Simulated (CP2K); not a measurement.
NiMoIrPdW in CP2K: the effect of functional

Crystal: NiMoIrPdW.

```xyz
5
Lattice="4.1170 0.0000 0.0000 -2.0585 3.5655 0.0000 0.0000 0.0000 5.4458" Properties=species:S:1:pos:R:3 pbc="T T T"
Ni    0.0000    0.0000    5.2157
Mo    2.0585    1.1885    5.2367
Pd    2.0585    1.1885    2.5211
Ir    0.0000    2.3770    3.9521
W     0.0000    2.3770    1.2875
```

The cell was built by a generator and needn't be a form met in nature.

Alike in all runs:

| Property | Result |
| --- | --- |
| Program | CP2K 2026.2 |
| Task | band structure |
| Potentials or basis | GTH_POTENTIALS Ni GTH-PBE-q18, Pd GTH-PBE-q18, Ir GTH-PBE-q17, W GTH-PBE-q14; POTENTIAL_UZH Mo GTH-PBE-q14; TZVP-MOLOPT-SR-GTH, TZVP-MOLOPT-PBE-GTH basis |
| Density cutoff | 13606 eV |
| k mesh | 8 × 8 × 5 |
| Occupations | fermi-dirac, width 0.05 eV |
| Spin | collinear spin, ferromagnetic start |
| Starting moments | [1.0, 1.0, 0.0, 0.6, 0.0] μB |

```tsv
functional	pressure (GPa)
vdW-DF-cx	?
LDA	-11.6
PBEsol	-7.3
RPBE	3.7
r2SCAN	-4.8
```

Q: What does the run with functional vdW-DF-cx give?

A: Pressure -6.1 GPa.

Caveats: the potentials were made for another functional, which shifts forces and pressure; the basis of atomic orbitals isn't converged, which shifts pressures, moduli and gaps.

Runs at the PBE level aren't shown here.

Wall-clock times with 5 atoms in the input: vdW-DF-cx band structure, 12 min; LDA band structure, 18 min; RPBE band structure, 20 min; PBEsol band structure, 21 min; r2SCAN band structure, 36 min. They ran on 4 threads of Arm Neoverse N1 or Intel Xeon 6975P-C (Granite Rapids). This isn't a like-for-like benchmark. The hosts were shared with other jobs.
